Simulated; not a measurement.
# GaN: the cost of one run

Method: DFT PBE+D3(BJ), scalar-relativistic, plane waves, PAW.

### 1 The structure to begin with

It takes space group P3m1 (No. 156, trigonal). The conventional cell has a = 3.275 Å, b = 3.275 Å, c = 28.000 Å, α = 90.00°, β = 90.00°, γ = 120.00°. Ga (site symmetry 3m) is surrounded by 3 N at 1.93 Å. Around N (site symmetry 3m) lie 3 Ga at 1.93 Å.

Structure file:

```
CELL_PARAMETERS angstrom
3.27532 0.00000 0.00000
-1.63766 2.83651 0.00000
0.00000 0.00000 28.00000
ATOMIC_POSITIONS crystal
Ga 0.33333 0.66667 0.50689
N 0.66667 0.33333 0.49311
```

### 2 A first look at the start

Along c the cell is not periodic, so the sheet has no images above or below.

Input file input.yaml:

```yaml
crystal:
  lattice:
    - [3.2753186105, 0.0, 0.0]
    - [-1.6376593052, 2.8365091221, 0.0]
    - [0.0, 0.0, 28.0]
  atoms:
    - { symbol: Ga, position: [0.3333333333, 0.6666666667, 0.5068928571] }
    - { symbol: "N", position: [0.6666666667, 0.3333333333, 0.4931071429] }
  periodic: [true, true, false]
basis:
  ecutwfc: 420
kpoints:
  mp_grid: { grid: [6, 6, 1] }
hamiltonian:
  xc: pbe
  dispersion: d3bj
scf:
  occupations: { method: gaussian, width: 0.1 }
output:
  forces: true
  stress: true
  eigenvalues: true
```

**Question.** How long does this run take on 1 thread of an Arm CPU, shared host, and how much memory does it need?

About 2.3 s, with a peak of 0.37 GiB.
